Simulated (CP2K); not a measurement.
# C2F4O (trifluoroacetyl fluoride): BLYP-D3(BJ)/DZVP-MOLOPT-SR-GTH (core potential)

What is the vertical ionisation energy of C2F4O (trifluoroacetyl fluoride) at BLYP-D3(BJ)/DZVP-MOLOPT-SR-GTH (core potential)? 

The results are computed with CP2K 2026.2.

## 1. The structure to begin with

C2F4O has 7 atoms, charge 0, and is taken as a singlet. As SMILES, `O=C(F)C(F)(F)F`. The shape is that of a PBE0-D4/def2-TZVP optimisation.

Bond lengths: O1–C2 1.172 Å, C2–F3 1.326 Å, C2–C4 1.542 Å, C4–F5 1.330 Å, C4–F6 1.330 Å, C4–F7 1.318 Å. Angles: O1–C2–F3 124.0°, O1–C2–C4 126.4°, F3–C2–C4 109.5°, C2–C4–F5 109.8°, C2–C4–F6 109.8°, C2–C4–F7 110.2°, F5–C4–F6 108.7°, F5–C4–F7 109.1°, F6–C4–F7 109.1°.

## 2. The energy at BLYP-D3(BJ)/DZVP-MOLOPT-SR-GTH (core potential)

mol.inp reads:

```
&FORCE_EVAL
    METHOD Quickstep
    &DFT
        BASIS_SET_FILE_NAME BASIS_MOLOPT
        POTENTIAL_FILE_NAME GTH_POTENTIALS
        CHARGE 0
        MULTIPLICITY 1
        &QS
            METHOD GPW
            EPS_DEFAULT 1.0E-10
        &END
        &MGRID
            CUTOFF 400
            REL_CUTOFF 50
            NGRIDS 4
        &END
        &POISSON
            PERIODIC NONE
            POISSON_SOLVER MULTIPOLE
        &END
        &SCF
            SCF_GUESS ATOMIC
            EPS_SCF 1.0E-06
            MAX_SCF 40
            &OT ON
                MINIMIZER DIIS
                PRECONDITIONER FULL_ALL
            &END
            &OUTER_SCF
                EPS_SCF 1.0E-06
                MAX_SCF 5
            &END
        &END
        &XC
            &XC_FUNCTIONAL BLYP
            &END
            &VDW_POTENTIAL
                POTENTIAL_TYPE PAIR_POTENTIAL
                &PAIR_POTENTIAL
                    TYPE DFTD3(BJ)
                    PARAMETER_FILE_NAME dftd3.dat
                    REFERENCE_FUNCTIONAL BLYP
                    R_CUTOFF 15
                &END
            &END
        &END
        &PRINT
            &MOMENTS
                PERIODIC F
                REFERENCE COM
                MAX_MOMENT 1
            &END
            &MO_CUBES
                NLUMO 3
                NHOMO -1
                WRITE_CUBE F
            &END
            &HIRSHFELD OFF
            &END
        &END
    &END
    &SUBSYS
        &CELL
            ABC [angstrom] 9.4 9.9 9.2
            PERIODIC NONE
        &END
        &COORD
            O      5.714225     3.521125     5.640580
            C      4.742025     4.119185     5.374590
            F      3.516205     3.716285     5.679300
            C      4.671195     5.469145     4.633000
            F      3.955165     5.335565     3.520700
            F      4.088715     6.378875     5.408270
            F      5.883795     5.880885     4.319630
        &END
        &KIND O
            BASIS_SET DZVP-MOLOPT-SR-GTH-q6
            POTENTIAL GTH-BLYP-q6
        &END
        &KIND C
            BASIS_SET DZVP-MOLOPT-SR-GTH-q4
            POTENTIAL GTH-BLYP-q4
        &END
        &KIND F
            BASIS_SET DZVP-MOLOPT-SR-GTH-q7
            POTENTIAL GTH-BLYP-q7
        &END
    &END
&END

&GLOBAL
    PROJECT_NAME mol
    RUN_TYPE ENERGY
    PRINT_LEVEL MEDIUM
&END
```

Command:

```sh
$ OMP_NUM_THREADS=1 cp2k.psmp -i mol.inp > mol.out 2>&1
```

What it wrote:

```text
CP2K| version string:                                       CP2K version 2026.2
[...]
 GLOBAL| Method name                                                        CP2K
[...]
 GLOBAL| Run type                                                         ENERGY
[...]
 DFT| Spin restricted Kohn-Sham (RKS) calculation                            RKS
 DFT| Multiplicity                                                             1
[...]
 DFT| Charge                                                                   0
[...]
 FUNCTIONAL| BECKE88:
 FUNCTIONAL| LYP:
[...]
 QS| Method:                                                                 GPW
[...]
 QS| Density cutoff [a.u.]:                                                200.0
[...]
 QS| Relative density cutoff [a.u.]:                                        25.0
[...]
                             - Atoms:                                          7
[...]
                             - Spherical basis functions:                     91
[...]
 Number of electrons:                                                         42
[...]
     1 OT DIIS     0.15E+00    3.1     0.15946305      -121.3568448042 -1.21E+02
[...]
    32 OT DIIS     0.15E+00    2.6     0.00000063      -124.3107597262 -4.66E-11
  *** SCF run converged in    32 steps ***
[...]
  Overlap energy of the core charge distribution:               0.00000116928197
  Self energy of the core charge distribution:               -326.98198586784349
  Core Hamiltonian energy:                                     93.12212635056240
  Hartree energy:                                             135.11406517859820
  Exchange-correlation energy:                                -25.55642233438311
  Dispersion energy:                                           -0.00854422243171
  Total energy:                                              -124.31075972621576
[...]
                     Mulliken Population Analysis
 #  Atom  Element  Kind  Atomic population                           Net charge
       1     O        1          6.196149                             -0.196149
       2     C        2          3.652472                              0.347528
       3     F        3          7.119493                             -0.119493
       4     C        2          3.705438                              0.294562
       5     F        3          7.112948                             -0.112948
       6     F        3          7.113060                             -0.113060
       7     F        3          7.100440                             -0.100440
 # Total charge                             42.000000                 -0.000000
[...]
  Dipole moment [Debye]
    X= -0.5861076E+00 Y=  0.3934573E+00 Z= -0.1757046E+00  Total=      0.7274633
[...]
 HOMO - LUMO gap [eV] :    5.460802
 ENERGY| Total FORCE_EVAL ( QS ) energy [hartree]           -124.310759726215764
[...]
```

Wall time 1.9 min (1 thread of Intel Xeon at 2.70GHz, shared host); peak memory 0.8 GiB.

## 3. The doublet cation, same level

job.inp reads:

```
&GLOBAL
   PROJECT_NAME job
   RUN_TYPE ENERGY
   PRINT_LEVEL MEDIUM
&END GLOBAL

&FORCE_EVAL
   METHOD QS
   &DFT
      BASIS_SET_FILE_NAME BASIS_MOLOPT
      POTENTIAL_FILE_NAME GTH_POTENTIALS
      CHARGE 1
      MULTIPLICITY 2
      UKS T
      # Quickstep
      &QS
         METHOD GPW
         EPS_DEFAULT 1.0E-10
      &END QS
      &MGRID
         CUTOFF 400
         REL_CUTOFF 50
         NGRIDS 4
      &END MGRID
      # no periodic images
      &POISSON
         PERIODIC NONE
         POISSON_SOLVER MULTIPOLE
      &END POISSON
      &SCF
         SCF_GUESS ATOMIC
         EPS_SCF 1.0E-05
         MAX_SCF 40
         &OT
            MINIMIZER DIIS
            PRECONDITIONER FULL_ALL
         &END OT
         &OUTER_SCF
            EPS_SCF 1.0E-05
            MAX_SCF 2
         &END OUTER_SCF
      &END SCF
      &XC
         &XC_FUNCTIONAL BLYP
         &END XC_FUNCTIONAL
         &VDW_POTENTIAL
            POTENTIAL_TYPE PAIR_POTENTIAL
            &PAIR_POTENTIAL
               TYPE DFTD3(BJ)
               PARAMETER_FILE_NAME dftd3.dat
               REFERENCE_FUNCTIONAL BLYP
               R_CUTOFF 15
            &END PAIR_POTENTIAL
         &END VDW_POTENTIAL
      &END XC
      # extra output
      &PRINT
         &MOMENTS
            PERIODIC F
            REFERENCE COM
            MAX_MOMENT 1
         &END MOMENTS
         &MO_CUBES
            NLUMO 2
            NHOMO -1
            WRITE_CUBE F
         &END MO_CUBES
         &HIRSHFELD OFF
         &END HIRSHFELD
      &END PRINT
   &END DFT
   &SUBSYS
      # box in angstrom
      &CELL
         ABC 9.4 9.9 9.2
         PERIODIC NONE
      &END CELL
      &COORD
         O      5.714225     3.521125     5.640580
         C      4.742025     4.119185     5.374590
         F      3.516205     3.716285     5.679300
         C      4.671195     5.469145     4.633000
         F      3.955165     5.335565     3.520700
         F      4.088715     6.378875     5.408270
         F      5.883795     5.880885     4.319630
      &END COORD
      &KIND O
         BASIS_SET DZVP-MOLOPT-SR-GTH-q6
         POTENTIAL GTH-BLYP-q6
      &END KIND
      &KIND C
         BASIS_SET DZVP-MOLOPT-SR-GTH-q4
         POTENTIAL GTH-BLYP-q4
      &END KIND
      &KIND F
         BASIS_SET DZVP-MOLOPT-SR-GTH-q7
         POTENTIAL GTH-BLYP-q7
      &END KIND
   &END SUBSYS
&END FORCE_EVAL
```

Command:

```sh
$ OMP_NUM_THREADS=1 cp2k.psmp -i job.inp -o job.out
```

What it wrote:

```text
CP2K| version string:                                       CP2K version 2026.2
[...]
 GLOBAL| Method name                                                        CP2K
[...]
 GLOBAL| Run type                                                         ENERGY
[...]
 DFT| Spin unrestricted (spin-polarized) Kohn-Sham calculation               UKS
 DFT| Multiplicity                                                             2
[...]
 DFT| Charge                                                                   1
[...]
 FUNCTIONAL| BECKE88:
 FUNCTIONAL| LYP:
[...]
 QS| Method:                                                                 GPW
[...]
 QS| Density cutoff [a.u.]:                                                200.0
[...]
 QS| Relative density cutoff [a.u.]:                                        25.0
[...]
                             - Atoms:                                          7
[...]
                             - Spherical basis functions:                     91
[...]
 Number of electrons:                                                         21
[...]
     1 OT DIIS     0.15E+00    5.3     0.08400034      -120.7076264061 -1.21E+02
[...]
     6 OT DIIS     0.15E+00    3.5     0.00000888      -123.8631559623 -7.83E-07
  *** SCF run converged in     6 steps ***
[...]
  Overlap energy of the core charge distribution:               0.00000116928197
  Self energy of the core charge distribution:               -326.98198586784349
  Core Hamiltonian energy:                                     92.36500932899351
  Hartree energy:                                             135.86499213741752
  Exchange-correlation energy:                                -25.10262850767887
  Dispersion energy:                                           -0.00854422243171
  Total energy:                                              -123.86315596226109
[...]
                     Mulliken Population Analysis
 #  Atom  Element  Kind  Atomic population (alpha,beta) Net charge  Spin moment
       1     O        1         3.227497     2.613427     0.159077     0.614070
       2     C        2         1.771786     1.779899     0.448315    -0.008114
       3     F        3         3.522368     3.434649     0.042983     0.087720
       4     C        2         1.889239     1.824944     0.285817     0.064296
       5     F        3         3.537187     3.428188     0.034625     0.108999
       6     F        3         3.537045     3.429282     0.033672     0.107763
       7     F        3         3.514879     3.489611    -0.004490     0.025267
 # Total charge and spin       21.000000    20.000000     1.000000     1.000000
[...]
  Dipole moment [Debye]
    X=  0.3561804E+00 Y= -0.1992811E+01 Z=  0.1076042E+01  Total=      2.2926025
[...]
 HOMO - LUMO gap [eV] :    0.852975
 ENERGY| Total FORCE_EVAL ( QS ) energy [hartree]           -123.863155962261089
[...]
```

Wall time 3.6 min (1 thread of Intel Xeon at 2.70GHz, shared host); peak memory 1 GiB.

## 4. What came out

At BLYP-D3(BJ)/DZVP-MOLOPT-SR-GTH (core potential):

```
                                          quantity          value
                       singlet C2F4O: total energy  -124.31076 Eh
                      singlet C2F4O: dipole moment         0.73 D
                        singlet C2F4O: HOMO energy       -8.25 eV
                        singlet C2F4O: LUMO energy       -2.79 eV
                      singlet C2F4O: HOMO–LUMO gap        5.46 eV
                  singlet C2F4O: dispersion energy  -22.43 kJ/mol
                      doublet cation: total energy  -123.86316 Eh
doublet cation: HOMO energy (highest over α and β)      -16.78 eV
 doublet cation: LUMO energy (lowest over α and β)      -15.93 eV
                 doublet cation: dispersion energy  -22.43 kJ/mol
                              doublet cation: ⟨S²⟩          0.754
vertical ionisation energy (to the doublet cation)      12.180 eV
```

Removing an electron at fixed nuclei costs 12.18 eV (1175 kJ/mol). −ε(HOMO) before ionisation, 8.25 eV, is 3.93 eV below this ionisation energy.
